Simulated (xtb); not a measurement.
# GFN2-xTB run of C2H9FSi2 (SMILES CC[SiH](F)[SiH3])

We compute a geometry optimisation of C2H9FSi2. 

The results are computed with xtb 6.7.1 later snapshot.

3 further runs of the same task are left out: 3 set aside as unsound or not needed.

## Step 1: The system as given

C2H9FSi2 has 14 atoms, charge 0, and is taken as a singlet. As SMILES, `CC[SiH](F)[SiH3]`. All atoms were displaced at random from a relaxed shape. The run starts from this shape.

Bond lengths: C1–C2 1.520 Å, C2–Si3 1.941 Å, Si3–F4 1.588 Å, Si3–Si5 2.309 Å, C1–H6 1.077 Å, C1–H7 1.066 Å, C1–H8 1.168 Å, C2–H9 1.113 Å, C2–H10 0.961 Å, Si3–H11 1.541 Å, Si5–H12 1.567 Å, Si5–H13 1.310 Å, Si5–H14 1.582 Å. Some angles: C1–C2–Si3 112.7°, C2–Si3–F4 110.2°, C2–Si3–Si5 108.3°, F4–Si3–Si5 109.2°, C1–C2–H9 99.9°, C1–C2–H10 107.6°, Si3–C2–H9 108.0°, Si3–C2–H10 112.7°, C2–C1–H6 116.5°, C2–C1–H7 110.7°.

## Step 2: A geometry optimisation at GFN2-xTB

Input file input.inp:

```
$opt
   hessian=swart
$end
```

Input file mol.coord:

```
$coord
     -2.613340052267      3.140233490336      1.502218885510  c
     -0.224140415642      1.557890217141      1.316874547207  c
     -0.520619547334     -1.180398526486     -1.106718104887  si
     -1.210634144480     -0.093957182916     -3.817038901870  f
      3.318151204969     -3.242448776417     -1.321485478951  si
     -2.489166148618      4.845163297234      2.607122853317  h
     -4.212615271538      1.976067711260      1.887798603979  h
     -3.271645045042      3.970427971406     -0.433408686683  h
      1.097363960570      2.989187681194      0.524077746142  h
      0.180053105154      0.973586899407      2.988734146924  h
     -2.641742635921     -2.963166152458     -0.212575291759  h
      3.957691217326     -4.378759992415      1.336471007119  h
      5.231763467810     -1.848832451289     -2.045439557295  h
      3.114627701347     -5.545287929147     -3.218411460111  h
$end
```

The run is started by

```console
xtb mol.coord -I input.inp --gfn 2 -o tight --parallel 1 > run.log
```

Log:

```text
* xtb version 6.7.1
[...]
          :  # basis functions                  41          :
[...]
          :  # electrons                        32          :
[...]
          :  Hamiltonian                  GFN2-xTB          :
[...]
          :  net charge                          0          :
          :  unpaired electrons                  0          :
[...]
   *** convergence criteria satisfied after 14 iterations ***
[...]
   *** GEOMETRY OPTIMIZATION CONVERGED AFTER 21 ITERATIONS ***
[...]
   *** convergence criteria satisfied after 3 iterations ***
[...]
         ::                     SUMMARY                     ::
         :::::::::::::::::::::::::::::::::::::::::::::::::::::
         :: total energy             -17.109229253306 Eh    ::
         :: gradient norm              0.000334165395 Eh/a0 ::
         :: HOMO-LUMO gap              4.356169635667 eV    ::
         ::.................................................::
         :: SCC energy               -17.272968259305 Eh    ::
         :: -> isotropic ES            0.034171320426 Eh    ::
         :: -> anisotropic ES          0.003428251430 Eh    ::
         :: -> anisotropic XC          0.006303082171 Eh    ::
         :: -> dispersion             -0.008510633264 Eh    ::
         :: repulsion energy           0.163739005999 Eh    ::
         :: add. restraining           0.000000000000 Eh    ::
         :: total charge               0.000000000000 e     ::
         :::::::::::::::::::::::::::::::::::::::::::::::::::::
[...]
        16        2.0000           -0.3724338             -10.1344 (HOMO)
        17                         -0.2123475              -5.7783 (LUMO)
[...]
     #   Z          covCN         q      C6AA      α(0)
     1   6          3.763    -0.097    22.401     6.747
     2   6          3.697    -0.152    23.631     6.953
     3  14          3.455     0.472   103.427    19.800
     4   9          0.705    -0.295    12.274     4.137
     5  14          3.698     0.369   100.469    19.197
     6   1          0.925     0.029     2.598     2.521
     7   1          0.925     0.025     2.654     2.548
     8   1          0.925     0.034     2.535     2.490
     9   1          0.924     0.021     2.722     2.580
    10   1          0.924     0.009     2.909     2.667
    11   1          0.918    -0.083     5.006     3.499
    12   1          0.917    -0.122     6.408     3.959
    13   1          0.917    -0.099     5.516     3.673
    14   1          0.918    -0.111     5.957     3.817
[...]
     #   Z sym  total        # sym  WBO       # sym  WBO       # sym  WBO
 ---------------------------------------------------------------------------
     1   6      3.996 --     2      1.030     7      0.991     8      0.991
                             6      0.985
     2   6      3.980 --     1      1.030    10      0.988     9      0.980
                             3      0.883
     3  14      3.782 --     4      1.088    11      0.885     2      0.883
                             5      0.820
     4   9      1.163 --     3      1.088
     5  14      3.628 --    12      0.904    14      0.904    13      0.900
                             3      0.820
     6   1      0.998 --     1      0.985
     7   1      0.999 --     1      0.991
     8   1      0.999 --     1      0.991
     9   1      1.000 --     2      0.980
[...]
molecular dipole:
                 x           y           z       tot (Debye)
 q only:        0.247      -0.417       0.442
   full:        0.159      -0.127       0.622       1.664
molecular quadrupole (traceless):
[...]
          | TOTAL ENERGY              -17.109229253306 Eh   |
          | GRADIENT NORM               0.000334165395 Eh/α |
          | HOMO-LUMO GAP               4.356169635667 eV   |
           -------------------------------------------------
[...]
```

Standard error:

```text
normal termination of xtb
```

Run time: 0.17 s. Hardware: 1 thread of Arm Neoverse V1, shared host.

Step by step:

```tsv
step	energy from the first frame kept (eV)
0	0.0000
1	-0.9413
2	-1.1699
3	-1.2350
4	-1.2488
5	-1.2594
6	-1.2625
7	-1.2642
8	-1.2650
9	-1.2658
10	-1.2663
11	-1.2668
12	-1.2671
13	-1.2675
14	-1.2677
15	-1.2682
16	-1.2684
17	-1.2686
18	-1.2687
19	-1.2688
20	-1.2688
```

After the run. Bond lengths: C1–C2 1.526 Å, C2–Si3 1.906 Å, Si3–F4 1.625 Å, Si3–Si5 2.304 Å, C1–H6 1.089 Å, C1–H7 1.088 Å, C1–H8 1.087 Å, C2–H9 1.093 Å, C2–H10 1.091 Å, Si3–H11 1.465 Å, Si5–H12 1.466 Å, Si5–H13 1.467 Å, Si5–H14 1.465 Å. Some angles: C1–C2–Si3 113.2°, C2–Si3–F4 105.2°, C2–Si3–Si5 113.8°, F4–Si3–Si5 108.1°, C1–C2–H9 108.8°, C1–C2–H10 109.1°, Si3–C2–H9 109.3°, Si3–C2–H10 110.0°, C2–C1–H6 110.9°, C2–C1–H7 110.7°.

## Step 3: Outcome

At GFN2-xTB:

| quantity | value |
| --- | --- |
| total energy at the end | -17.10923 Eh |
| dipole moment | 1.66 D |
| HOMO energy | -10.13 eV |
| LUMO energy | -5.78 eV |
| HOMO–LUMO gap | 4.36 eV |
| dispersion energy | -22.34 kJ/mol |
| mean polarisability (D4 model) | 84.6 bohr³ |

**Reading.** At the final geometry: Bond lengths: C1–C2 1.526 Å, C2–Si3 1.906 Å, Si3–F4 1.625 Å, Si3–Si5 2.304 Å, C1–H6 1.089 Å, C1–H7 1.088 Å, C1–H8 1.087 Å, C2–H9 1.093 Å, C2–H10 1.091 Å, Si3–H11 1.465 Å, Si5–H12 1.466 Å, Si5–H13 1.467 Å, Si5–H14 1.465 Å. Some angles: C1–C2–Si3 113.2°, C2–Si3–F4 105.2°, C2–Si3–Si5 113.8°, F4–Si3–Si5 108.1°, C1–C2–H9 108.8°, C1–C2–H10 109.1°, Si3–C2–H9 109.3°, Si3–C2–H10 110.0°, C2–C1–H6 110.9°, C2–C1–H7 110.7°. The optimisation took 21 steps and changed the energy by -1.269 eV. Mulliken charges run from -0.29 on F4 to +0.47 on Si3.
